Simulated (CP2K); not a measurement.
# CH4BFSi (SMILES F[SiH]1BC1): PM3

Aim: the vertical electron affinity of CH4BFSi at PM3, from 2 runs. 

The results are computed with CP2K 2026.2.

### 1 The molecule

CH4BFSi has 8 atoms, charge 0, and is taken as a singlet. As SMILES, `F[SiH]1BC1`. Geometry: a rough force-field guess.

Bond lengths: F1–Si2 1.663 Å, Si2–B3 2.013 Å, Si2–C4 1.837 Å, B3–C4 1.563 Å, Si2–H5 1.476 Å, B3–H6 1.212 Å, C4–H7 1.071 Å, C4–H8 1.108 Å. Some angles: F1–Si2–B3 105.9°, F1–Si2–C4 115.6°, B3–Si2–C4 47.6°, Si2–B3–C4 60.3°, Si2–C4–B3 72.1°, F1–Si2–H5 122.3°, B3–Si2–H5 106.1°, C4–Si2–H5 121.6°, Si2–B3–H6 152.6°, C4–B3–H6 147.1°.

### 2 Energy and forces at PM3

molecule.xyz reads:

```xyz
8

F     -2.230900    -0.263000     0.342800
Si    -0.909900     0.234400    -0.536100
B      0.580900     0.473700     0.795900
C      0.641500    -0.701300    -0.232800
H     -0.924500     1.460600    -1.357500
H      1.125600     1.056600     1.707800
H      1.373600    -0.633300    -1.010900
H      0.435900    -1.684900     0.235000
```

run.inp reads:

```
&GLOBAL
 PROJECT_NAME run
 RUN_TYPE ENERGY_FORCE
 PRINT_LEVEL MEDIUM
&END GLOBAL

&FORCE_EVAL
 METHOD QUICKSTEP
 &DFT
  &QS
   METHOD PM3
   EPS_DEFAULT 1.0E-10
   &SE
    &COULOMB
     CUTOFF [angstrom] 50
     RC_RANGE [angstrom] 0
    &END COULOMB
    &EXCHANGE
     CUTOFF [angstrom] 50
     RC_RANGE [angstrom] 0
    &END EXCHANGE
   &END SE
  &END QS
  &POISSON
   PERIODIC NONE
   POISSON_SOLVER ANALYTIC
  &END POISSON
  &SCF
   SCF_GUESS ATOMIC
   EPS_SCF 1.0E-06
   MAX_SCF 50
   &OT
    MINIMIZER DIIS
    PRECONDITIONER FULL_ALL
   &END OT
   &OUTER_SCF
    EPS_SCF 1.0E-06
    MAX_SCF 5
   &END OUTER_SCF
  &END SCF
  &PRINT
   &MOMENTS
    PERIODIC F
    REFERENCE COM
    MAX_MOMENT 1
   &END MOMENTS
   &MO_CUBES
    NLUMO 5
    NHOMO -1
    WRITE_CUBE F
   &END MO_CUBES
   &HIRSHFELD OFF
   &END HIRSHFELD
  &END PRINT
 &END DFT
 &SUBSYS
  &CELL
   ABC 11.6 11.1 11.1
   PERIODIC NONE
  &END CELL
  &TOPOLOGY
   COORD_FILE_NAME molecule.xyz
   COORD_FILE_FORMAT XYZ
   &CENTER_COORDINATES
   &END CENTER_COORDINATES
  &END TOPOLOGY
 &END SUBSYS
 &PRINT
  &FORCES ON
  &END FORCES
 &END PRINT
&END FORCE_EVAL
```

Launch:

```
$ OMP_NUM_THREADS=1 cp2k.psmp -i run.inp > run.out 2>&1
```

Standard output (excerpt; [...] marks lines left out):

```text
CP2K| version string:                                       CP2K version 2026.2
[...]
 GLOBAL| Method name                                                        CP2K
[...]
 GLOBAL| Run type                                                   ENERGY_FORCE
[...]
                             - Atoms:                                          8
[...]
                             - Spherical basis functions:                     20
[...]
 Number of electrons:                                                         22
[...]
     1 OT DIIS     0.15E+00    0.0     0.52773769       -23.0731226430 -2.31E+01
[...]
    12 OT DIIS     0.15E+00    0.0     0.00000029       -27.5870436539 -8.68E-11
  *** SCF run converged in    12 steps ***
  Core-core repulsion energy [eV]:                           1012.97005766956784
  Core Hamiltonian energy [eV]:                             -1227.54737444697298
  Two-electron integral energy [eV]:                        -1072.20863511489188
  Electronic energy [eV]:                                   -1763.65169200441892
  Total energy [eV]:                                         -750.68163433485108
  Atomic reference energy [eV]:                               748.79022493597563
  Heat of formation [kcal/mol]:                               -43.61694036823253
[...]
 SE_DIPOLE| Moment [Debye]          0.07689292       0.12415996       2.01294371
 SE_DIPOLE| Derivative [a.u.]       0.00000000       0.00000000       0.00000000
 *** WARNING in qs_scf_post_se.F:140 :: Printing of MO cube files not ***
 *** implemented for Semi-Empirical method.                           ***
 ENERGY| Total FORCE_EVAL ( QS ) energy [hartree]            -27.587043653941038
 FORCES| Atomic forces [hartree/bohr]
 FORCES|   Atom     x               y               z               |f|
 FORCES|      1  3.49839586E-02  1.53962609E-02 -3.21497752E-02   4.99452726E-02
 FORCES|      2 -1.38240232E-02 -1.16114629E-02  4.74792931E-02   5.07957967E-02
 FORCES|      3  1.29320175E-03  1.76317054E-03 -1.22885931E-03   2.50823371E-03
 FORCES|      4 -3.95721315E-02  5.13217064E-03  8.00741044E-03   4.06990342E-02
 FORCES|      5 -6.25744326E-03 -2.07564980E-03 -2.32806765E-03   6.99169630E-03
 FORCES|      6 -5.90158835E-03 -7.85638778E-03 -1.14603320E-02   1.50960519E-02
 FORCES|      7  1.48648683E-02 -6.86182411E-03 -2.29206031E-03   1.65318625E-02
 FORCES|      8  1.44131577E-02  6.11372249E-03 -6.02760907E-03   1.67764355E-02
 FORCES| Sum     3.19189120E-16  8.32667268E-17 -2.22044605E-16
 FORCES| Total atomic force                                       3.97641608E-16
[...]
```

Wall time 0.56 s (1 thread of Arm Neoverse V2, shared host).

### 3 The doublet anion

molecule.xyz is that of step 2.

job.inp reads:

```
&global
 project job
 run_type ENERGY_FORCE
 print_level MEDIUM
&end global

&force_eval
 method QUICKSTEP
 &dft
  charge -1
  multiplicity 2
  lsd T
  # Quickstep
  &qs
   method PM3
   eps_default 1.0E-10
   &se
    &coulomb
     cutoff [angstrom] 50
     rc_range [angstrom] 0
    &end coulomb
    &exchange
     cutoff [angstrom] 50
     rc_range [angstrom] 0
    &end exchange
   &end se
  &end qs
  # isolated system
  &poisson
   periodic NONE
   poisson_solver ANALYTIC
  &end poisson
  &scf
   scf_guess ATOMIC
   eps_scf 1.0E-06
   max_scf 80
   added_mos 4
   &diagonalization
    algorithm STANDARD
   &end diagonalization
   &mixing
    method DIRECT_P_MIXING
    alpha 0.4
   &end mixing
  &end scf
  &print
   &moments
    periodic F
    reference COM
    max_moment 1
   &end moments
   &mo ON
    energies T
    occupation_numbers T
    ndigits 6
    &each
     qs_scf 0
    &end each
    add_last NUMERIC
   &end mo
   &hirshfeld OFF
   &end hirshfeld
  &end print
 &end dft
 &subsys
  # vacuum box
  &cell
   abc [angstrom] 11.6 11.1 11.1
   periodic NONE
  &end cell
  &topology
   coord_file_name molecule.xyz
   coord_file_format XYZ
   &center_coordinates
   &end center_coordinates
  &end topology
 &end subsys
 # extra output
 &print
  &forces ON
  &end forces
 &end print
&end force_eval
```

Launch:

```
$ OMP_NUM_THREADS=1 cp2k.psmp -i job.inp -o job.out
```

Standard output (excerpt; [...] marks lines left out):

```text
CP2K| version string:                                       CP2K version 2026.2
[...]
 GLOBAL| Method name                                                        CP2K
[...]
 GLOBAL| Run type                                                   ENERGY_FORCE
[...]
                             - Atoms:                                          8
[...]
                             - Spherical basis functions:                     20
[...]
 Number of electrons:                                                         12
[...]
     1 P_Mix/Diag. 0.40E+00    0.0     0.43213455       -23.6147250419 -2.36E+01
[...]
    41 DIIS/Diag.  0.26E-06    0.0     0.00000041       -27.6125593399 -2.75E-12
  *** SCF run converged in    41 steps ***
  Core-core repulsion energy [eV]:                           1012.97005766956784
  Core Hamiltonian energy [eV]:                             -1252.06269988692156
  Two-electron integral energy [eV]:                        -1024.56661848425733
  Electronic energy [eV]:                                   -1764.34600912905012
  Total energy [eV]:                                         -751.37595145948239
  Atomic reference energy [eV]:                               748.79022493597563
  Heat of formation [kcal/mol]:                               -59.62827489987573
[...]
 ENERGY| Total FORCE_EVAL ( QS ) energy [hartree]            -27.612559339884193
 FORCES| Atomic forces [hartree/bohr]
 FORCES|   Atom     x               y               z               |f|
 FORCES|      1  1.94581317E-02  1.70333996E-02 -7.71126070E-03   2.69855356E-02
 FORCES|      2 -2.22846209E-02 -3.52478632E-02  4.57799962E-04   4.17040258E-02
 FORCES|      3  5.39176310E-03  5.20417805E-03  5.90989640E-03   9.54366040E-03
 FORCES|      4 -1.95762277E-02 -4.26276238E-03  1.42065819E-02   2.45606760E-02
 FORCES|      5 -2.13718079E-03  1.86234029E-02  3.83918293E-03   1.91347329E-02
 FORCES|      6 -5.58195018E-03 -5.04623691E-03 -8.80909477E-03   1.15854575E-02
 FORCES|      7  1.23712308E-02 -5.12943531E-03 -1.27502884E-03   1.34530352E-02
 FORCES|      8  1.23588540E-02  8.82531729E-03 -6.61807686E-03   1.65658214E-02
 FORCES| Sum     7.35522754E-16  3.05311332E-16  1.66533454E-16
 FORCES| Total atomic force                                       8.13598256E-16
[...]
```

Run time: 0.28 s. Hardware: 1 thread of Arm Neoverse V2, shared host.

### 4 Outcome

At PM3:

| quantity | value |
| --- | --- |
| singlet CH4BFSi: total energy | -27.58704 Eh |
| singlet CH4BFSi: dipole moment | 2.02 D |
| singlet CH4BFSi: heat of formation at this unrelaxed shape | -43.6 kcal/mol |
| singlet CH4BFSi: largest force on an atom | 2.612 eV/Å |
| doublet anion: total energy | -27.61256 Eh |
| doublet anion: HOMO energy (highest over α and β) | -0.92 eV |
| doublet anion: LUMO energy (lowest over α and β) | 4.84 eV |
| doublet anion: heat of formation at this unrelaxed shape | -59.6 kcal/mol |
| doublet anion: largest force on an atom | 2.145 eV/Å |
| vertical electron affinity (to the doublet anion) | 0.694 eV |

At fixed nuclei the extra electron is bound by 0.69 eV (16.0 kcal/mol). The largest force (singlet CH4BFSi) is 2.61 eV/Å: the shape isn't a stationary point for this species at this level. A minimal valence basis can't be trusted even for the sign of an electron affinity.
